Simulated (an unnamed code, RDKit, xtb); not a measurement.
# Isomers of C4H6ClFO, a sample narrowed down

Which of a sample of isomers of C4H6ClFO is the most stable in the gas at 298.15 K, and what are its properties? The sample is small against all isomers, and the most stable one of this formula need not be in it.

The funnel: GFN2-xTB relaxations, single points with a density functional, relaxations at B3LYP-D3(BJ)/def2-SVP, harmonic vibrations (at GFN2-xTB), and a last energy at a higher level. All values are calculated.

### Step 1. Candidates

Isomers were taken from a list of plausible structures; this is a sample, not all of them. That gives 14 candidates.

```csv
label,SMILES,spin
c080,F[C@@H]1OC[C@@H]1CCl,singlet
c101,C[C@H](CF)C(=O)Cl,singlet
c134,C=C(CCl)OCF,singlet
c135,CO/C=C(/F)CCl,singlet
c136,COC/C(Cl)=C/F,singlet
c137,CO/C(Cl)=C/CF,singlet
c146,C[C@@H](C=O)[C@@H](F)Cl,singlet
c174,C=C(F)OCCCl,singlet
c711,FCO[C@@H]1C[C@@H]1Cl,singlet
c736,CC[C@H](F)C(=O)Cl,singlet
c777,F[C@@H]1C[C@H](CCl)O1,singlet
c781,C[C@@H]1O[C@H]1[C@@H](F)Cl,singlet
c889,FC[C@@H]1OC[C@@H]1Cl,singlet
c980,FCOC/C=C\Cl,singlet
```

Candidates are built by distance geometry, with a force field where one applies, in up to four conformers (letters a to d).

### Step 2. First filter: tight binding

All 45 starts are relaxed the same way. One of them, c101a (taken from a list of plausible isomers, embedded by distance geometry and MMFF94), in full:

start.xyz reads:

```xyz
13
c101a
C     -0.950836     0.352185     0.965953
C     -0.145233    -0.104798    -0.268199
C     -1.038391    -0.354341    -1.431003
C      0.641065    -1.340616     0.095826
Cl     2.303502    -1.222162    -0.280129
F     -0.261163    -0.575344    -2.503763
O      0.061385    -2.332060     0.551696
H     -1.472354     1.319810     0.749769
H     -1.678140    -0.331355     1.302328
H     -0.273007     0.555271     1.859669
H      0.605669     0.715227    -0.522640
H     -1.658973    -1.280031    -1.295413
H     -1.691670     0.460458    -1.647673
```

Launch:

```bash
$ xtb start.xyz --gfn 2 --opt
```

The program printed, shortened:

```text
* xtb version 6.7.1
[...]
          :  # basis functions                  40          :
[...]
          :  # electrons                        42          :
[...]
          :  Hamiltonian                  GFN2-xTB          :
[...]
          :  net charge                          0          :
          :  unpaired electrons                  0          :
[...]
   *** convergence criteria satisfied after 13 iterations ***
[...]
   *** GEOMETRY OPTIMIZATION CONVERGED AFTER 28 ITERATIONS ***
[...]
   *** convergence criteria satisfied after 3 iterations ***
[...]
         ::                     SUMMARY                     ::
         :::::::::::::::::::::::::::::::::::::::::::::::::::::
         :: total energy             -24.973047312600 Eh    ::
         :: gradient norm              0.000704092791 Eh/a0 ::
         :: HOMO-LUMO gap              4.192167990512 eV    ::
         ::.................................................::
         :: SCC energy               -25.173817058247 Eh    ::
         :: -> isotropic ES            0.040009687274 Eh    ::
         :: -> anisotropic ES         -0.001125422083 Eh    ::
         :: -> anisotropic XC         -0.000332540324 Eh    ::
         :: -> dispersion             -0.008530696168 Eh    ::
         :: repulsion energy           0.200769745646 Eh    ::
         :: add. restraining           0.000000000000 Eh    ::
         :: total charge               0.000000000000 e     ::
         :::::::::::::::::::::::::::::::::::::::::::::::::::::
[...]
        21        2.0000           -0.4418049             -12.0221 (HOMO)
        22                         -0.2877456              -7.8300 (LUMO)
[...]
     #   Z          covCN         q      C6AA      α(0)
     1   6          3.760    -0.115    22.757     6.801
     2   6          3.883    -0.043    21.294     6.561
     3   6          3.613     0.104    19.341     6.348
     4   6          2.733     0.313    21.674     7.622
     5  17          0.941    -0.158   104.082    15.608
     6   9          0.784    -0.246    11.720     4.044
     7   8          0.876    -0.281    19.426     5.910
     8   1          0.925     0.066     2.135     2.285
     9   1          0.925     0.059     2.216     2.328
    10   1          0.925     0.069     2.096     2.264
    11   1          0.924     0.092     1.864     2.135
    12   1          0.924     0.074     2.040     2.234
    13   1          0.924     0.066     2.125     2.279
[...]
     #   Z sym  total        # sym  WBO       # sym  WBO       # sym  WBO
 ---------------------------------------------------------------------------
     1   6      3.985 --     9      0.986    10      0.983     8      0.980
                             2      0.974
     2   6      3.989 --     3      0.985     4      0.981     1      0.974
                            11      0.952
     3   6      3.902 --     2      0.985    13      0.967    12      0.967
                             6      0.945
     4   6      3.908 --     7      1.926     2      0.981     5      0.951
     5  17      1.180 --     4      0.951     7      0.178
     6   9      1.006 --     3      0.945
     7   8      2.203 --     4      1.926     5      0.178
     8   1      0.996 --     1      0.980
     9   1      0.997 --     1      0.986
    10   1      0.995 --     1      0.983
[...]
molecular dipole:
                 x           y           z       tot (Debye)
 q only:       -0.921       1.105       0.568
   full:       -0.733       1.105       0.689       3.798
molecular quadrupole (traceless):
[...]
          | TOTAL ENERGY              -24.973047312600 Eh   |
          | GRADIENT NORM               0.000704092791 Eh/α |
          | HOMO-LUMO GAP               4.192167990512 eV   |
           -------------------------------------------------
[...]
```

### Step 3. The minima found

45 of the 45 relaxations converged; 2 ended on a minimum already found. 43 distinct structures remain, the lowest 22 here:

```csv
label,start,SMILES after,spin,energy (kcal/mol)
c101a,drawn,C[C@H](CF)C(=O)Cl,singlet,0.0
c101d,drawn,C[C@H](CF)C(=O)Cl,singlet,0.2
c101b,drawn,C[C@H](CF)C(=O)Cl,singlet,0.5
c101c,drawn,C[C@H](CF)C(=O)Cl,singlet,1.3
c736d,drawn,CC[C@H](F)C(=O)Cl,singlet,3.4
c736c,drawn,CC[C@H](F)C(=O)Cl,singlet,3.4
c736a,drawn,CC[C@H](F)C(=O)Cl,singlet,3.6
c736b,drawn,CC[C@H](F)C(=O)Cl,singlet,3.7
c777a,drawn,F[C@@H]1C[C@H](CCl)O1,singlet,10.3
c777b,drawn,F[C@@H]1C[C@H](CCl)O1,singlet,11.9
c777c,drawn,F[C@@H]1C[C@H](CCl)O1,singlet,12.7
c080a,drawn,F[C@@H]1OC[C@@H]1CCl,singlet,12.8
c080c,drawn,F[C@@H]1OC[C@@H]1CCl,singlet,13.7
c080d,drawn,F[C@@H]1OC[C@@H]1CCl,singlet,15.7
c146c,drawn,C[C@@H](C=O)[C@@H](F)Cl,singlet,15.8
c146b,drawn,C[C@@H](C=O)[C@@H](F)Cl,singlet,15.9
c146a,drawn,C[C@@H](C=O)[C@@H](F)Cl,singlet,16.3
c781a,drawn,C[C@@H]1O[C@H]1[C@@H](F)Cl,singlet,16.7
c137a,drawn,CO/C(Cl)=C/CF,singlet,17.0
c137b,drawn,CO/C(Cl)=C/CF,singlet,17.0
c146d,drawn,C[C@@H](C=O)[C@@H](F)Cl,singlet,17.1
c889a,drawn,FC[C@@H]1OC[C@@H]1Cl,singlet,17.4
```

### Step 4. Screening with a density functional

A choice of the minima (the low ones first, few conformers of a pattern, up to a cap) and the lowest that fell apart get a single point at r2SCAN-D4/def2-SVP on the tight-binding geometry, and one at HF/STO-3G for comparison. The lowest singlets are also tried as triplets at the same geometry (label ending in t). Within 30 kcal/mol but not screened, among others: c101b, c101c, c736a, c736b, c777c, c080d, c146a, c146d, c174a, c711c and 17 more. The first, c101a:

input.yaml reads:

```yaml
crystal:
  periodic: [false, false, false]
  atoms:
    - {symbol: C, position_ang: [-0.815723, 0.410756, 0.943201]}
    - {symbol: C, position_ang: [-0.133113, -0.109694, -0.327005]}
    - {symbol: C, position_ang: [-1.158838, -0.386594, -1.426555]}
    - {symbol: C, position_ang: [0.597003, -1.376309, 0.034858]}
    - {symbol: Cl, position_ang: [2.182450, -1.038059, 0.740184]}
    - {symbol: F, position_ang: [-0.522993, -0.547902, -2.629451]}
    - {symbol: O, position_ang: [0.213438, -2.491185, -0.055916]}
    - {symbol: H, position_ang: [-1.336857, 1.340131, 0.729768]}
    - {symbol: H, position_ang: [-1.534007, -0.317996, 1.311495]}
    - {symbol: H, position_ang: [-0.075524, 0.595791, 1.716685]}
    - {symbol: H, position_ang: [0.585054, 0.631381, -0.687703]}
    - {symbol: H, position_ang: [-1.715712, -1.307666, -1.229734]}
    - {symbol: H, position_ang: [-1.843324, 0.459589, -1.543405]}
basis:
  gaussian: {orbitals: def2-SVP}
hamiltonian: {xc: {name: r2SCAN}, dispersion: d4}
scf: {lower_state_search: "off"}
```

Launch:

```bash
$ dft run input.yaml --threads 4 --pin off --max-ram 7830MiB --events-out events.jsonl --progress --plain --runs-dir runs
```

The program printed, shortened:

```text
Warning: RAYON_NUM_THREADS=4 ignored (pool sized by the plan → 4); use --threads N
Functional definition: r2SCAN
  name "r2SCAN"
[...]
1466 factors; their error is unknown
[...]
mean field -21516.32577178 eV, -790.7103878236 hartree, gradient 8.9e-6 eV, S^2 0.000000; 0 other end points of the search recorded, 0 dependent functions left out
reference -21516.32578005 eV, -790.7103881276 hartree; 32, 32 occupied and 100, 100 virtual orbitals, 1466 factors
Total energy: -21516.40556247 eV, -790.7133200773 hartree
Checks for a lower state left out: stability, starts, cluster_reference, orbital_swaps, neighbouring_geometries, increment
```

It took 1.8 s on 4 threads of Arm Neoverse V1, shared host; peak memory 0.17 GiB.

Relative energies in kcal/mol, each column from its lowest structure that stays in one piece:

```csv
label,SMILES,spin,GFN2-xTB,HF/STO-3G,r2SCAN-D4/def2-SVP
c101a,C[C@H](CF)C(=O)Cl,singlet,0.0,5.1,0.0
c101d,C[C@H](CF)C(=O)Cl,singlet,0.2,5.3,0.1
c736c,CC[C@H](F)C(=O)Cl,singlet,3.4,5.6,0.4
c736d,CC[C@H](F)C(=O)Cl,singlet,3.4,5.8,0.5
c146b,C[C@@H](C=O)[C@@H](F)Cl,singlet,15.9,13.4,11.2
c146c,C[C@@H](C=O)[C@@H](F)Cl,singlet,15.8,13.5,11.9
c777a,F[C@@H]1C[C@H](CCl)O1,singlet,10.3,0.0,21.4
c777b,F[C@@H]1C[C@H](CCl)O1,singlet,11.9,1.1,23.4
c080a,F[C@@H]1OC[C@@H]1CCl,singlet,12.8,1.9,24.1
c080c,F[C@@H]1OC[C@@H]1CCl,singlet,13.7,2.2,24.8
c781b,C[C@@H]1O[C@H]1[C@@H](F)Cl,singlet,17.7,18.5,30.0
c781a,C[C@@H]1O[C@H]1[C@@H](F)Cl,singlet,16.7,18.9,31.1
c137b,CO/C(Cl)=C/CF,singlet,17.0,32.6,33.0
c137a,CO/C(Cl)=C/CF,singlet,17.0,33.5,34.3
c889a,FC[C@@H]1OC[C@@H]1Cl,singlet,17.4,10.6,36.5
c889b,FC[C@@H]1OC[C@@H]1Cl,singlet,17.8,10.7,37.4
c736ct,CC[C@H](F)C(=O)Cl,triplet,–,–,99.5
c101at,C[C@H](CF)C(=O)Cl,triplet,–,–,105.7
```

Measured from c101a, GFN2-xTB misplaces c889b by 20 kcal/mol against r2SCAN-D4/def2-SVP, so minima dropped on its energies alone could hide the lowest isomer.

### Step 5. Refinement at B3LYP-D3(BJ)/def2-SVP

3 candidates are relaxed at B3LYP-D3(BJ)/def2-SVP (chosen among the lowest in one piece, one conformer a pattern). The first, c101a:

input.yaml, as its differences from that of step 4:

```diff
@@ -18,3 +18,5 @@
   gaussian: {orbitals: def2-SVP}
-hamiltonian: {xc: {name: r2SCAN}, dispersion: d4}
-scf: {lower_state_search: "off"}
+hamiltonian: {xc: {name: B3LYP}, dispersion: d3bj}
+scf: {lower_state_search: off}
+relax: {f_tol: 0.006}
+total_charge: 0
```

Launch:

```bash
$ dft run input.yaml --threads 4 --pin off --max-ram 7830MiB --events-out events.jsonl --progress --plain --runs-dir runs
```

The program printed:

```text
Warning: RAYON_NUM_THREADS=4 ignored (pool sized by the plan → 4); use --threads N
The last accepted step is kept in runs//last_step.txt (removed where the run ends without a failure and the disk answers)
Functional definition: B3LYP
  name "B3LYP"
  parameter a0 = 0.2
  parameter ax = 0.72
  parameter ac = 0.81
  exchange = (1 - a0 - ax)*slater_x + ax*b88_x + a0*exact_x
  correlation = (1 - ac)*vwn_rpa_c + ac*lyp_c
these checks for a lower state are left out or cut short: stability, starts, cluster_reference, orbital_swaps, neighbouring_geometries, increment
1451 factors; integrals over basis functions are off by at most 2.7e-4 eV
mean field evaluation 1: about -21514.1852 eV, gradient 6.1e1 eV
mean field evaluation 2: about -21499.6560 eV, gradient 1.1e2 eV
mean field evaluation 4: about -21522.0628 eV, gradient 5.4e0 eV
mean field evaluation 8: about -21522.1568 eV, gradient 5.9e-1 eV
mean field evaluation 16: about -21522.1576 eV, gradient 4.5e-5 eV
mean field -21522.15756119 eV, -790.9247021313 hartree, gradient 3.4e-6 eV, S^2 0.000000; 0 other end points of the search recorded, 0 dependent functions left out
the calculation of the forces begins
reference -21522.15778873 eV, -790.9247104934 hartree; 32, 32 occupied and 100, 100 virtual orbitals, 1451 factors
relax step   1: F+E_penalty+E_count = -21522.69974146 eV  Δ(F+E_penalty+E_count) = +0.000e0 eV  max|allowed force component| = 7.808e-1 eV/Å  Δτ_max = 0.0000 Å  (17 SCF iters, accepted)
these checks for a lower state are left out or cut short: stability, starts, cluster_reference, orbital_swaps, neighbouring_geometries, increment
1451 factors; integrals over basis functions are off by at most 2.7e-4 eV
mean field -21522.21250066 eV, -790.9267211197 hartree, gradient 1.6e-6 eV, S^2 0.000000; 0 other end points of the search recorded, 0 dependent functions left out
the calculation of the forces begins
reference -21522.21272920 eV, -790.9267295185 hartree; 32, 32 occupied and 100, 100 virtual orbitals, 1451 factors
relax step   2: F+E_penalty+E_count = -21522.75124899 eV  Δ(F+E_penalty+E_count) = -5.151e-2 eV  max|allowed force component| = 3.967e-1 eV/Å  Δτ_max = 0.0498 Å  (21 SCF iters, accepted)
these checks for a lower state are left out or cut short: stability, starts, cluster_reference, orbital_swaps, neighbouring_geometries, increment
1451 factors; integrals over basis functions are off by at most 2.7e-4 eV
mean field evaluation 32: about -21522.2121 eV, gradient 4.6e-4 eV
mean field -21522.21213619 eV, -790.9267077258 hartree, gradient 1.2e-6 eV, S^2 0.000000; 0 other end points of the search recorded, 0 dependent functions left out
the calculation of the forces begins
reference -21522.21236498 eV, -790.9267161333 hartree; 32, 32 occupied and 100, 100 virtual orbitals, 1451 factors
relax step   3: F+E_penalty+E_count = -21522.74751265 eV  Δ(F+E_penalty+E_count) = +3.736e-3 eV  max|allowed force component| = 6.798e-1 eV/Å  Δτ_max = 0.0834 Å  (21 SCF iters, rejected (line search))
[... 5 lines left out ...]
relax step   4: F+E_penalty+E_count = -21522.76207874 eV  Δ(F+E_penalty+E_count) = -1.083e-2 eV  max|allowed force component| = 2.854e-1 eV/Å  Δτ_max = 0.0407 Å  (21 SCF iters, accepted)
[... 5 lines left out ...]
relax step   5: F+E_penalty+E_count = -21522.76467191 eV  Δ(F+E_penalty+E_count) = -2.593e-3 eV  max|allowed force component| = 1.188e-1 eV/Å  Δτ_max = 0.0295 Å  (21 SCF iters, accepted)
[... 5 lines left out ...]
relax step   6: F+E_penalty+E_count = -21522.76677975 eV  Δ(F+E_penalty+E_count) = -2.108e-3 eV  max|allowed force component| = 5.210e-2 eV/Å  Δτ_max = 0.0407 Å  (21 SCF iters, accepted)
[... 5 lines left out ...]
relax step   7: F+E_penalty+E_count = -21522.76720668 eV  Δ(F+E_penalty+E_count) = -4.269e-4 eV  max|allowed force component| = 3.151e-2 eV/Å  Δτ_max = 0.0148 Å  (20 SCF iters, accepted)
[... 6 lines left out ...]
relax step   8: F+E_penalty+E_count = -21522.76734249 eV  Δ(F+E_penalty+E_count) = -1.358e-4 eV  max|allowed force component| = 1.451e-2 eV/Å  Δτ_max = 0.0104 Å  (15 SCF iters, accepted)
[... 5 lines left out ...]
relax step   9: F+E_penalty+E_count = -21522.76736287 eV  Δ(F+E_penalty+E_count) = -2.038e-5 eV  max|allowed force component| = 1.016e-2 eV/Å  Δτ_max = 0.0052 Å  (15 SCF iters, accepted)
these checks for a lower state are left out or cut short: stability, starts, cluster_reference, orbital_swaps, neighbouring_geometries, increment
1451 factors; integrals over basis functions are off by at most 2.6e-4 eV
mean field -21522.22919323 eV, -790.9273345604 hartree, gradient 2.7e-6 eV, S^2 0.000000; 0 other end points of the search recorded, 0 dependent functions left out
the calculation of the forces begins
reference -21522.22942353 eV, -790.9273430235 hartree; 32, 32 occupied and 100, 100 virtual orbitals, 1451 factors
relax step  10: F+E_penalty+E_count = -21522.76736775 eV  Δ(F+E_penalty+E_count) = -4.874e-6 eV  max|allowed force component| = 4.484e-3 eV/Å  Δτ_max = 0.0017 Å  (12 SCF iters, accepted)
Total energy: -21522.76759804 eV, -790.9471205721 hartree
Atom 0 at    -0.828200     0.406236     0.953384 Å, force    -0.000544    -0.001598    -0.000751 eV/Å
Atom 1 at    -0.153598    -0.114082    -0.325833 Å, force     0.001417     0.001124    -0.001855 eV/Å
Atom 2 at    -1.164194    -0.385781    -1.430153 Å, force    -0.001599     0.001751     0.002514 eV/Å
Atom 3 at     0.628341    -1.378049    -0.009253 Å, force    -0.003611     0.004098     0.003256 eV/Å
Atom 4 at     2.210954    -1.011244     0.798448 Å, force     0.002380    -0.000266    -0.000255 eV/Å
Atom 5 at    -0.508479    -0.706589    -2.598948 Å, force     0.001040    -0.000141    -0.000629 eV/Å
Atom 6 at     0.284866    -2.496023    -0.191839 Å, force     0.001096    -0.004484    -0.001526 eV/Å
Atom 7 at    -1.352831     1.351341     0.748242 Å, force    -0.000041     0.000311    -0.000534 eV/Å
Atom 8 at    -1.560036    -0.322197     1.336282 Å, force     0.000073     0.000100     0.000247 eV/Å
Atom 9 at    -0.080739     0.589278     1.737308 Å, force     0.000169     0.000152    -0.000181 eV/Å
Atom 10 at     0.567020     0.636698    -0.685308 Å, force     0.000110    -0.000727     0.000473 eV/Å
Atom 11 at    -1.825334    -1.223659    -1.153210 Å, force    -0.000177    -0.000321    -0.000068 eV/Å
Atom 12 at    -1.775916     0.516313    -1.602698 Å, force    -0.000314     0.000001    -0.000692 eV/Å
Dipole moment:    -0.393083     0.555157     0.237888 e Å
Checks for a lower state left out: stability, starts, cluster_reference, orbital_swaps, neighbouring_geometries, increment
```

Wall time 20 s (4 threads of Arm Neoverse V1, shared host); peak memory 0.34 GiB.

Energy change by step (eV): 0.0000, -0.0515, -0.0478, -0.0623, -0.0649, -0.0670, -0.0675, -0.0676, -0.0676, -0.0676.

After the run. Bond lengths: C1–C2 1.537 Å, C2–C3 1.521 Å, C2–C4 1.520 Å, C4–Cl5 1.814 Å, C3–F6 1.378 Å, C4–O7 1.184 Å, C1–H8 1.100 Å, C1–H9 1.101 Å, C1–H10 1.099 Å, C2–H11 1.101 Å, C3–H12 1.103 Å, C3–H13 1.104 Å. Some angles: C1–C2–C3 111.9°, C1–C2–C4 109.5°, C3–C2–C4 110.1°, C2–C3–F6 109.9°, C2–C4–Cl5 111.9°, C2–C4–O7 127.2°, Cl5–C4–O7 120.8°, C1–C2–H11 109.2°, C3–C2–H11 108.6°, C4–C2–H11 107.4°.

### Step 6. After refinement

```csv
label,spin,r2SCAN-D4/def2-SVP (kcal/mol),"B3LYP-D3(BJ)/def2-SVP, relaxed (kcal/mol)",time
c101a,singlet,0.0,0.0,20 s
c736c,singlet,0.4,1.1,26 s
c146b,singlet,11.2,10.7,27 s
```

c101a: Bond lengths: C1–C2 1.537 Å, C2–C3 1.521 Å, C2–C4 1.520 Å, C4–Cl5 1.814 Å, C3–F6 1.378 Å, C4–O7 1.184 Å, C1–H8 1.100 Å, C1–H9 1.101 Å, C1–H10 1.099 Å, C2–H11 1.101 Å, C3–H12 1.103 Å, C3–H13 1.104 Å. Some angles: C1–C2–C3 111.9°, C1–C2–C4 109.5°, C3–C2–C4 110.1°, C2–C3–F6 109.9°, C2–C4–Cl5 111.9°, C2–C4–O7 127.2°, Cl5–C4–O7 120.8°, C1–C2–H11 109.2°, C3–C2–H11 108.6°, C4–C2–H11 107.4°.

c736c: Bond lengths: C1–C2 1.527 Å, C2–C3 1.529 Å, C3–C4 1.526 Å, C4–Cl5 1.793 Å, C3–F6 1.372 Å, C4–O7 1.186 Å, C1–H8 1.100 Å, C1–H9 1.102 Å, C1–H10 1.100 Å, C2–H11 1.102 Å, C2–H12 1.102 Å, C3–H13 1.104 Å. Some angles: C1–C2–C3 114.3°, C2–C3–C4 110.6°, C2–C3–F6 109.5°, C4–C3–F6 110.9°, C3–C4–Cl5 113.0°, C3–C4–O7 124.7°, Cl5–C4–O7 122.2°, C1–C2–H11 110.7°, C1–C2–H12 111.2°, C3–C2–H11 105.7°.

c146b: Bond lengths: C1–C2 1.531 Å, C2–C3 1.524 Å, C2–C4 1.523 Å, C4–Cl5 1.806 Å, C4–F6 1.361 Å, C3–O7 1.203 Å, C1–H8 1.098 Å, C1–H9 1.100 Å, C1–H10 1.099 Å, C2–H11 1.106 Å, C3–H12 1.122 Å, C4–H13 1.098 Å. Some angles: C1–C2–C3 111.7°, C1–C2–C4 113.5°, C3–C2–C4 110.2°, C2–C3–O7 124.8°, C2–C4–Cl5 110.9°, C2–C4–F6 109.9°, Cl5–C4–F6 108.9°, C1–C2–H11 108.9°, C3–C2–H11 105.0°, C4–C2–H11 107.2°.

### Step 7. Vibrations and thermal terms

The lowest few in one piece go on as finalists. In this search the thermal terms come from GFN2-xTB at its own nearest minimum. The first, c101a:

start.xyz reads:

```xyz
13
c101a
C     -0.828200     0.406236     0.953384
C     -0.153598    -0.114082    -0.325833
C     -1.164194    -0.385781    -1.430153
C      0.628341    -1.378049    -0.009253
Cl     2.210954    -1.011244     0.798448
F     -0.508479    -0.706589    -2.598948
O      0.284866    -2.496023    -0.191839
H     -1.352831     1.351341     0.748242
H     -1.560036    -0.322197     1.336282
H     -0.080739     0.589278     1.737308
H      0.567020     0.636698    -0.685308
H     -1.825334    -1.223659    -1.153210
H     -1.775916     0.516313    -1.602698
```

Launch:

```bash
$ xtb start.xyz --gfn 2 --ohess tight
```

The program printed, shortened:

```text
* xtb version 6.7.1
[...]
          :  # basis functions                  40          :
[...]
          :  # electrons                        42          :
[...]
          :  Hamiltonian                  GFN2-xTB          :
[...]
          :  net charge                          0          :
          :  unpaired electrons                  0          :
[...]
   *** convergence criteria satisfied after 14 iterations ***
[...]
   *** GEOMETRY OPTIMIZATION CONVERGED AFTER 11 ITERATIONS ***
[...]
   *** convergence criteria satisfied after 3 iterations ***
[...]
         ::                     SUMMARY                     ::
         :::::::::::::::::::::::::::::::::::::::::::::::::::::
         :: total energy             -24.973050657265 Eh    ::
         :: gradient norm              0.000125046744 Eh/a0 ::
         :: HOMO-LUMO gap              4.192508502233 eV    ::
         ::.................................................::
         :: SCC energy               -25.173698979699 Eh    ::
         :: -> isotropic ES            0.040011635571 Eh    ::
         :: -> anisotropic ES         -0.001117600976 Eh    ::
         :: -> anisotropic XC         -0.000331185223 Eh    ::
         :: -> dispersion             -0.008530014818 Eh    ::
         :: repulsion energy           0.200648322434 Eh    ::
         :: add. restraining           0.000000000000 Eh    ::
         :: total charge               0.000000000000 e     ::
         :::::::::::::::::::::::::::::::::::::::::::::::::::::
[...]
        21        2.0000           -0.4419091             -12.0250 (HOMO)
        22                         -0.2878375              -7.8325 (LUMO)
[...]
molecular dipole:
                 x           y           z       tot (Debye)
 q only:       -0.915       1.101       0.572
   full:       -0.729       1.099       0.695       3.789
molecular quadrupole (traceless):
[...]
          | TOTAL ENERGY              -24.973050657410 Eh   |
          | TOTAL ENTHALPY            -24.869577519907 Eh   |
          | TOTAL FREE ENERGY         -24.911966977413 Eh   |
          | GRADIENT NORM               0.000127624255 Eh/α |
[...]
```

[end of part 1 of 2]
